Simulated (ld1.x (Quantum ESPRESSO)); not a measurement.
# Co: generating and testing an RRKJ potential, part 2 of 2

Do these settings give a usable potential? It is generated, then checked for transferability, scattering, ghosts and hardness.

ld1.x (Quantum ESPRESSO) 7.5; PBE, scalar-relativistic. Earlier steps stand in the parts before.

### Step 3. Transferability test

Contents of Co.test.in:

```
 &input
   title='Co', zed=27., rel=1, dft='PBE', iswitch=2,
   config='[Ar] 3d7.5 4s1.5 4p0'
 /
 &test
   file_pseudo='Co.UPF', nconf=8,
   configts(1)='3s2 3p6 3d7.5 4s1.5 4p0',
   configts(2)='3s2 3p6 3d7 4s2 4p0',
   configts(3)='3s2 3p6 3d7 4s1 4p0',
   configts(4)='3s2 3p6 3d7 4s0 4p0',
   configts(5)='3s2 3p6 3d6 4s2 4p1',
   configts(6)='3s1 3p6 3d7 4s2 4p0',
   configts(7)='3s2 3p6 3d5 4s0 4p0',
   configts(8)='3s2 3p6 3d7 4s1 4p1'
 /
```

The run is started by

```console
ld1.x < Co.test.in > Co.test.out
```

Co.test.out, the pseudopotential blocks:

```text
     ---------------------- Testing the pseudopotential ----------------------

     Co
     scalar relativistic calculation

     atomic number is 27.00   valence charge is 17.00
     dft =PBE   lsd =0 sic =0 latt =0  beta=0.20 tr2=1.0E-14
     mesh =1193 r(mesh) =  99.89935 xmin = -7.00 dx = 0.01250

     n l     nl             e AE (Ry)        e PS (Ry)    De AE-PS (Ry)
     1 0     3S   1( 2.00)       -7.33578       -7.33578       -0.00000
     2 1     3P   1( 6.00)       -4.63891       -4.63892        0.00001
     3 2     3D   1( 7.50)       -0.44423       -0.44423        0.00000
     2 0     4S   1( 1.50)       -0.35944       -0.40506        0.04562  !
     3 1     4P   1( 0.00)       -0.07538       -0.07956        0.00418

     eps = 7.8E-15  iter = 19

     Etot =   -2786.365447 Ry,   -1393.182723 Ha,  -37910.433198 eV
     Etotps =  -291.878356 Ry,    -145.939178 Ha,   -3971.207345 eV

     Ekin =     157.518834 Ry,      78.759417 Ha,    2143.152914 eV
     Encl =    -615.416922 Ry,    -307.708461 Ha,   -8373.173781 eV
     Ehrt =     253.775107 Ry,     126.887554 Ha,    3452.786228 eV
     Ecxc =     -30.372802 Ry,     -15.186401 Ha,    -413.243021 eV
     (Ecc =      -0.457859 Ry,      -0.228929 Ha,      -6.229484 eV)
     Epseu=     -57.382573 Ry,     -28.691287 Ha,    -780.729685 eV

     ---------------------- End of pseudopotential test ----------------------

     ---------------------- Testing the pseudopotential ----------------------

     Co
     scalar relativistic calculation

     atomic number is 27.00   valence charge is 17.00
     dft =PBE   lsd =0 sic =0 latt =0  beta=0.20 tr2=1.0E-14
     mesh =1193 r(mesh) =  99.89935 xmin = -7.00 dx = 0.01250

     n l     nl             e AE (Ry)        e PS (Ry)    De AE-PS (Ry)
     1 0     3S   1( 2.00)       -7.52658       -7.50744       -0.01914  !
     2 1     3P   1( 6.00)       -4.82419       -4.80513       -0.01906  !
     3 2     3D   1( 7.00)       -0.60298       -0.58508       -0.01790  !
     2 0     4S   1( 2.00)       -0.40202       -0.44488        0.04286  !
     3 1     4P   1( 0.00)       -0.09383       -0.09377       -0.00006

     eps = 2.1E-15  iter = 19

     Etot =   -2786.294851 Ry,   -1393.147426 Ha,  -37909.472698 eV
     Etotps =  -291.834182 Ry,    -145.917091 Ha,   -3970.606324 eV
     dEtot_ae =       0.070595 Ry
     dEtot_ps =       0.044174 Ry,   Delta E=       0.026421 Ry

     Ekin =     155.707433 Ry,      77.853717 Ha,    2118.507552 eV
     Encl =    -612.024074 Ry,    -306.012037 Ha,   -8327.011730 eV
     Ehrt =     251.262669 Ry,     125.631334 Ha,    3418.602764 eV
     Ecxc =     -30.142437 Ry,     -15.071218 Ha,    -410.108747 eV
     (Ecc =      -0.457859 Ry,      -0.228929 Ha,      -6.229484 eV)
     Epseu=     -56.637773 Ry,     -28.318887 Ha,    -770.596163 eV

     ---------------------- End of pseudopotential test ----------------------

     ---------------------- Testing the pseudopotential ----------------------

     Co
     scalar relativistic calculation

     atomic number is 27.00   valence charge is 17.00
     dft =PBE   lsd =0 sic =0 latt =0  beta=0.20 tr2=1.0E-14
     mesh =1193 r(mesh) =  99.89935 xmin = -7.00 dx = 0.01250

     n l     nl             e AE (Ry)        e PS (Ry)    De AE-PS (Ry)
     1 0     3S   1( 2.00)       -8.17488       -8.20057        0.02569  !
     2 1     3P   1( 6.00)       -5.47350       -5.49906        0.02556  !
     3 2     3D   1( 7.00)       -1.24646       -1.27155        0.02510  !
     2 0     4S   1( 1.00)       -0.93803       -1.03115        0.09312  !
     3 1     4P   1( 0.00)       -0.54886       -0.58554        0.03667  !

     eps = 5.2E-15  iter = 21

     Etot =   -2785.631149 Ry,   -1392.815574 Ha,  -37900.442564 eV
     Etotps =  -291.103230 Ry,    -145.551615 Ha,   -3960.661219 eV
     dEtot_ae =       0.734298 Ry
     dEtot_ps =       0.775126 Ry,   Delta E=      -0.040828 Ry

     Ekin =     156.400164 Ry,      78.200082 Ha,    2127.932639 eV
     Encl =    -600.471537 Ry,    -300.235768 Ha,   -8169.831460 eV
     Ehrt =     239.945716 Ry,     119.972858 Ha,    3264.627772 eV
     Ecxc =     -29.666578 Ry,     -14.833289 Ha,    -403.634361 eV
     (Ecc =      -0.457859 Ry,      -0.228929 Ha,      -6.229484 eV)
     Epseu=     -57.310995 Ry,     -28.655497 Ha,    -779.755807 eV

     ---------------------- End of pseudopotential test ----------------------

     ---------------------- Testing the pseudopotential ----------------------

     Co
     scalar relativistic calculation

     atomic number is 27.00   valence charge is 17.00
     dft =PBE   lsd =0 sic =0 latt =0  beta=0.20 tr2=1.0E-14
     mesh =1193 r(mesh) =  99.89935 xmin = -7.00 dx = 0.01250

     n l     nl             e AE (Ry)        e PS (Ry)    De AE-PS (Ry)
     1 0     3S   1( 2.00)       -8.92863       -9.00488        0.07625  !
     2 1     3P   1( 6.00)       -6.22769       -6.30344        0.07575  !
     3 2     3D   1( 7.00)       -1.98916       -2.06268        0.07352  !
     2 0     4S   1( 0.00)       -1.53869       -1.68926        0.15057  !
     3 1     4P   1( 0.00)       -1.07841       -1.16566        0.08725  !

     eps = 7.2E-15  iter = 23

     Etot =   -2784.397424 Ry,   -1392.198712 Ha,  -37883.656885 eV
     Etotps =  -289.748132 Ry,    -144.874066 Ha,   -3942.224167 eV
     dEtot_ae =       1.968023 Ry
     dEtot_ps =       2.130224 Ry,   Delta E=      -0.162202 Ry

     Ekin =     157.195748 Ry,      78.597874 Ha,    2138.757108 eV
     Encl =    -587.059114 Ry,    -293.529557 Ha,   -7987.346150 eV
     Ehrt =     227.558633 Ry,     113.779317 Ha,    3096.092930 eV
     Ecxc =     -29.146462 Ry,     -14.573231 Ha,    -396.557816 eV
     (Ecc =      -0.457859 Ry,      -0.228929 Ha,      -6.229484 eV)
     Epseu=     -58.296937 Ry,     -29.148469 Ha,    -793.170239 eV

     ---------------------- End of pseudopotential test ----------------------

     ---------------------- Testing the pseudopotential ----------------------

     Co
     scalar relativistic calculation

     atomic number is 27.00   valence charge is 17.00
     dft =PBE   lsd =0 sic =0 latt =0  beta=0.20 tr2=1.0E-14
     mesh =1193 r(mesh) =  99.89935 xmin = -7.00 dx = 0.01250

     n l     nl             e AE (Ry)        e PS (Ry)    De AE-PS (Ry)
     1 0     3S   1( 2.00)       -8.11163       -8.06592       -0.04571  !
     2 1     3P   1( 6.00)       -5.39507       -5.34912       -0.04594  !
     3 2     3D   1( 6.00)       -1.11526       -1.07073       -0.04453  !
     2 0     4S   1( 2.00)       -0.57203       -0.62784        0.05581  !
     3 1     4P   1( 1.00)       -0.19286       -0.18864       -0.00422

     eps = 4.2E-15  iter = 25

     Etot =   -2785.584838 Ry,   -1392.792419 Ha,  -37899.812478 eV
     Etotps =  -291.151882 Ry,    -145.575941 Ha,   -3961.323157 eV
     dEtot_ae =       0.780609 Ry
     dEtot_ps =       0.726474 Ry,   Delta E=       0.054134 Ry

     Ekin =     151.661413 Ry,      75.830706 Ha,    2063.458640 eV
     Encl =    -601.383372 Ry,    -300.691686 Ha,   -8182.237604 eV
     Ehrt =     243.081172 Ry,     121.540586 Ha,    3307.287829 eV
     Ecxc =     -29.456243 Ry,     -14.728122 Ha,    -400.772607 eV
     (Ecc =      -0.457859 Ry,      -0.228929 Ha,      -6.229484 eV)
     Epseu=     -55.054852 Ry,     -27.527426 Ha,    -749.059415 eV

     ---------------------- End of pseudopotential test ----------------------

     ---------------------- Testing the pseudopotential ----------------------

     Co
     scalar relativistic calculation

     atomic number is 27.00   valence charge is 17.00
     dft =PBE   lsd =0 sic =0 latt =0  beta=0.20 tr2=1.0E-14
     mesh =1193 r(mesh) =  99.89935 xmin = -7.00 dx = 0.01250

     n l     nl             e AE (Ry)        e PS (Ry)    De AE-PS (Ry)
     1 0     3S   1( 1.00)       -8.76660       -8.73901       -0.02759  !
     2 1     3P   1( 6.00)       -6.04828       -6.01786       -0.03042  !
     3 2     3D   1( 7.00)       -1.74990       -1.72375       -0.02615  !
     2 0     4S   1( 2.00)       -1.07571       -1.16312        0.08740  !
     3 1     4P   1( 0.00)       -0.63798       -0.65734        0.01936  !

     eps = 8.5E-15  iter = 22

     Etot =   -2778.173056 Ry,   -1389.086528 Ha,  -37798.970037 eV
     Etotps =  -283.733254 Ry,    -141.866627 Ha,   -3860.387582 eV
     dEtot_ae =       8.192391 Ry
     dEtot_ps =       8.145102 Ry,   Delta E=       0.047289 Ry

     Ekin =     165.612478 Ry,      82.806239 Ha,    2253.272551 eV
     Encl =    -589.775763 Ry,    -294.887881 Ha,   -8024.308039 eV
     Ehrt =     232.400918 Ry,     116.200459 Ha,    3161.975576 eV
     Ecxc =     -28.942503 Ry,     -14.471251 Ha,    -393.782811 eV
     (Ecc =      -0.457859 Ry,      -0.228929 Ha,      -6.229484 eV)
     Epseu=     -63.028385 Ry,     -31.514192 Ha,    -857.544859 eV

     ---------------------- End of pseudopotential test ----------------------

     ---------------------- Testing the pseudopotential ----------------------

     Co
     scalar relativistic calculation

     atomic number is 27.00   valence charge is 17.00
     dft =PBE   lsd =0 sic =0 latt =0  beta=0.20 tr2=1.0E-14
     mesh =1193 r(mesh) =  99.89935 xmin = -7.00 dx = 0.01250

     n l     nl             e AE (Ry)        e PS (Ry)    De AE-PS (Ry)
     1 0     3S   1( 2.00)      -11.95396      -12.03894        0.08498  !
     2 1     3P   1( 6.00)       -9.21411       -9.29236        0.07826  !
     3 2     3D   1( 5.00)       -4.84765       -4.91791        0.07025  !
     2 0     4S   1( 0.00)       -3.32737       -3.60555        0.27818  !
     3 1     4P   1( 0.00)       -2.68132       -2.83420        0.15289  !

     eps = 8.0E-15  iter = 20

     Etot =   -2777.692752 Ry,   -1388.846376 Ha,  -37792.435173 eV
     Etotps =  -282.892844 Ry,    -141.446422 Ha,   -3848.953218 eV
     dEtot_ae =       8.672695 Ry
     dEtot_ps =       8.985513 Ry,   Delta E=      -0.312818 Ry

     Ekin =     144.575280 Ry,      72.287640 Ha,    1967.046893 eV
     Encl =    -532.488945 Ry,    -266.244472 Ha,   -7244.881172 eV
     Ehrt =     185.705290 Ry,      92.852645 Ha,    2526.649184 eV
     Ecxc =     -26.240218 Ry,     -13.120109 Ha,    -357.016359 eV
     (Ecc =      -0.457859 Ry,      -0.228929 Ha,      -6.229484 eV)
     Epseu=     -54.444250 Ry,     -27.222125 Ha,    -740.751763 eV

     ---------------------- End of pseudopotential test ----------------------

     ---------------------- Testing the pseudopotential ----------------------

     Co
     scalar relativistic calculation

     atomic number is 27.00   valence charge is 17.00
     dft =PBE   lsd =0 sic =0 latt =0  beta=0.20 tr2=1.0E-14
     mesh =1193 r(mesh) =  99.89935 xmin = -7.00 dx = 0.01250

     n l     nl             e AE (Ry)        e PS (Ry)    De AE-PS (Ry)
     1 0     3S   1( 2.00)       -7.66333       -7.66396        0.00063
     2 1     3P   1( 6.00)       -4.96132       -4.96199        0.00067
     3 2     3D   1( 7.00)       -0.73593       -0.73621        0.00028
     2 0     4S   1( 1.00)       -0.48673       -0.54342        0.05669  !
     3 1     4P   1( 1.00)       -0.15575       -0.15889        0.00314

     eps = 8.9E-15  iter = 21

     Etot =   -2785.975082 Ry,   -1392.987541 Ha,  -37905.122020 eV
     Etotps =  -291.465721 Ry,    -145.732861 Ha,   -3965.593158 eV
     dEtot_ae =       0.390364 Ry
     dEtot_ps =       0.412635 Ry,   Delta E=      -0.022271 Ry

     Ekin =     156.545569 Ry,      78.272785 Ha,    2129.910973 eV
     Encl =    -609.500022 Ry,    -304.750011 Ha,   -8292.670256 eV
     Ehrt =     248.735111 Ry,     124.367556 Ha,    3384.213591 eV
     Ecxc =     -30.015467 Ry,     -15.007734 Ha,    -408.381235 eV
     (Ecc =      -0.457859 Ry,      -0.228929 Ha,      -6.229484 eV)
     Epseu=     -57.230912 Ry,     -28.615456 Ha,    -778.666233 eV

     ---------------------- End of pseudopotential test ----------------------
```

Energies count from the reference configuration 3s2 3p6 3d7.5 4s1.5 4p0; the error is all-electron less pseudo.

| valence configuration | charge | ΔE all-electron (eV) | error AE − PS (meV) |
| --- | --- | --- | --- |
| 3s2 3p6 3d7 4s2 4p0 | 0 | 0.960 | +359 |
| 3s2 3p6 3d7 4s1 4p0 | +1 | 9.991 | -555 |
| 3s2 3p6 3d7 4s0 4p0 | +2 | 26.776 | -2207 |
| 3s2 3p6 3d6 4s2 4p1 | 0 | 10.621 | +737 |
| 3s1 3p6 3d7 4s2 4p0 | +1 | 111.463 | +643 |
| 3s2 3p6 3d5 4s0 4p0 | +4 | 117.998 | -4256 |
| 3s2 3p6 3d7 4s1 4p1 | 0 | 5.311 | -303 |

### Step 4. Does it scatter like the atom?

Taken from the files of the generation run. The phase is arctan(r·u′/u) with u = r·R, unwrapped, with energies in Ry. A pole is an energy at which the radial function vanishes at the test radius. The pseudo phase is shifted by a multiple of π to meet the all-electron one at the reference energy. Levels narrower than the energy grid can be missing from the poles. The last column is the largest difference on the grid between −1 and +1 Ry.

| channel | radius (bohr) | reference (Ry) | poles AE | poles PS | window around the reference with phases within 0.05 rad (Ry) | largest difference near zero (rad) |
| --- | --- | --- | --- | --- | --- | --- |
| s | 1.30 | -7.34 | -5.95 | -5.99 | below -0.7 | 0.101 |
| p | 1.30 | -4.64 | -2.96 | -3.00 | below 2.6 | 0.024 |
| d | 1.30 | -0.44 | 1.67 | 1.61 | the whole range | 0.005 |

Phases (rad) along the scan:

```tsv
E (Ry)	s AE	s PS	d AE	d PS
-9.00	0.759	0.739	1.309	1.307
-8.52	0.314	0.288	1.301	1.298
-8.04	-0.498	-0.511	1.292	1.289
-7.56	-1.081	-1.082	1.282	1.279
-7.08	-1.340	-1.341	1.270	1.268
-6.60	-1.471	-1.473	1.258	1.255
-6.12	-1.550	-1.554	1.243	1.240
-5.64	-1.603	-1.609	1.226	1.222
-5.16	-1.642	-1.650	1.206	1.202
-4.68	-1.673	-1.683	1.181	1.177
-4.20	-1.699	-1.711	1.151	1.146
-3.72	-1.721	-1.736	1.111	1.106
-3.24	-1.742	-1.760	1.059	1.053
-2.76	-1.761	-1.783	0.984	0.977
-2.28	-1.780	-1.806	0.869	0.862
-1.80	-1.799	-1.831	0.676	0.668
-1.32	-1.817	-1.856	0.318	0.311
-0.84	-1.837	-1.884	-0.279	-0.281
-0.36	-1.858	-1.915	-0.852	-0.852
0.12	-1.880	-1.952	-1.185	-1.187
0.60	-1.904	-1.994	-1.369	-1.372
1.08	-1.931	-2.046	-1.480	-1.486
1.56	-1.962	-2.110	-1.557	-1.564
2.04	-1.997	-2.192	-1.614	-1.622
2.52	-2.037	-2.302	-1.659	-1.670
3.00	-2.086	-2.450	-1.698	-1.711
3.48	-2.144	-2.655	-1.733	-1.748
3.96	-2.215	-2.928	-1.766	-1.784
4.44	-2.304	-3.253	-1.799	-1.820
4.92	-2.418	-3.574	-1.833	-1.858
```

### Step 5. Cutoff and ghost test in a Bessel basis

A separate test, outside the generator: the pseudo-atom's Hamiltonian at the reference potential is diagonalised in spherical Bessel functions j_l(qr) that vanish at 20 bohr, with q² up to the cutoff.

All-electron valence levels (Ry): 3p -4.6389, 4p -0.0754, 3d -0.4442, 3s -7.3358, 4s -0.3594. The lowest levels of each channel (Ry) by cutoff; the last column sums, over occupied levels, occupation times the distance from the level at 400 Ry. A positive value at high cutoff is not a bound level.

```tsv
cutoff (Ry)	p #1	p #2	d #1	s #1	s #2	f #1	Σ f·Δε (mRy)
8	-1.4784	-0.0085	0.0591	-6.4322	-0.2766	0.1110	24739.0
18	-3.2635	-0.0415	0.0586	-7.2450	-0.3864	0.1110	12233.5
30	-4.2318	-0.0637	0.0578	-7.2603	-0.4020	0.1110	6364.4
50	-4.6057	-0.0774	0.0530	-7.3209	-0.4032	0.1110	3962.1
80	-4.6372	-0.0794	-0.1532	-7.3328	-0.4049	0.1110	2199.8
120	-4.6387	-0.0795	-0.4236	-7.3352	-0.4050	0.1110	158.3
160	-4.6389	-0.0795	-0.4440	-7.3357	-0.4051	0.1110	2.9
180	-4.6389	-0.0795	-0.4441	-7.3357	-0.4051	0.1110	2.3
230	-4.6390	-0.0795	-0.4443	-7.3358	-0.4051	0.1110	0.4
300	-4.6390	-0.0795	-0.4443	-7.3358	-0.4051	0.1110	0.1
400	-4.6390	-0.0795	-0.4443	-7.3358	-0.4051	0.1110	0.0
```

The sum stays within 10 mRy from 160 Ry and within 1 mRy from 230 Ry. The sum leaves out empty levels, which can need more. Ghost test: no level below the all-electron spectrum of its channel (p, d, s, f tested).

### Step 6. Outcome

The summary covers parts 1 to 2.

| quantity | value |
| --- | --- |
| cutoffs for 10 and 1 mRy, occupied levels | 160 Ry and 230 Ry |
| bound ghosts | none found |
| largest miss of a reference level | 621 meV (4s) |
| largest test error (AE − PS) | -4256 meV, for 3s2 3p6 3d5 4s0 4p0 |
| largest phase difference near zero energy, channels read | 0.101 rad |

What this shows: Already in the reference configuration the 4s level is off by 621 meV; it has no partial wave or projector of its own. The worst unpolarised test, 3s2 3p6 3d5 4s0 4p0, is off by 4256 meV on 118.0 eV; by total energies transferability rates as poor. That test lies far up in energy; among those under 40 eV, nearer to bonding, the largest error is 2207 meV. It counts as very hard, with 160 Ry needed at the looser tolerance. The slowest occupied level is 3d: taken alone it needs 160 Ry to come within 1 mRy, against 120 Ry for 3s. The Bessel-basis test finds no level below the valence levels. Near zero energy the largest phase difference among the channels read is 0.10 rad, in the s channel. All of this concerns the isolated atom, not yet a solid.

Time and hardware: the run behind this took 1.9 s (wall time) on one thread (processor not recorded).
